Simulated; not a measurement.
# C₃H₇FGe, SMILES C=[C](C)[GeH2][F]: vertical energies of changing the electron count

With the DFT code, driven from Python.

The script reads `c3h7fge.xyz`:
```text
12

C    -0.06840    1.53160    0.19180
C     0.05490    0.24880    0.13870
C     0.88860   -0.42980    1.14500
Ge   -0.72690   -0.78220   -1.23970
F    -1.74330    0.23960   -2.30840
H     0.36080    2.19230    0.94740
H    -0.71280    2.07960   -0.55010
H     0.55170   -0.23910    2.17000
H     0.95760   -1.50840    1.01600
H     1.95860   -0.03110    1.12850
H     0.27050   -1.52590   -2.04830
H    -1.71440   -1.83060   -0.55690
```

Typed at the interpreter:
```pycon
>>> import dft
>>> BASIS = "def2-TZVP"
>>> FUNCTIONAL = "pbe"
>>> def energy(molecule, charge=0, unpaired=0):
...     calc = (
...         molecule.calculation()
...         .basis(gaussian=BASIS)
...         .functional(FUNCTIONAL)
...     )
...     if charge:
...         calc = calc.charge(charge)
...     if unpaired:
...         calc = calc.spin("collinear", total=unpaired)
...     return calc.run(threads=1).report["free_energy_ev"]
...
>>> mol = dft.Crystal.molecule_from_extxyz("c3h7fge.xyz")
>>> # total-energy differences at one geometry
>>> parent = energy(mol, 0, 0)

>>> cation = energy(mol, 1, 1)
>>> print(f"E(N)   = {parent:.5f} eV")
E(N)   = -62446.91089 eV
>>> print(f"E(N-1) = {cation:.5f} eV  (1 unpaired)")
E(N-1) = -62437.27818 eV  (1 unpaired)
>>> print(f"vertical ionisation energy {cation - parent:.3f} eV")
vertical ionisation energy 9.633 eV
```

At this unrelaxed geometry removing an electron costs 9.63 eV.

What to keep in mind:
- Total energies depend on the basis set; only differences at equal settings carry meaning.
- The geometry is a force-field or estimated start, not a minimum of this method, and the basis set is short of its limit. All parts are taken at fixed geometry, without zero-point energy. At an unrelaxed start these energies can be a whole eV from those at the minimum, and a small affinity can change sign.
- Hardware and time: 26 s on 1 thread of Arm Neoverse V2 (shared host), peak memory 0.45 GiB.

(Lines on the test bed's own set-up are left out of the output.)
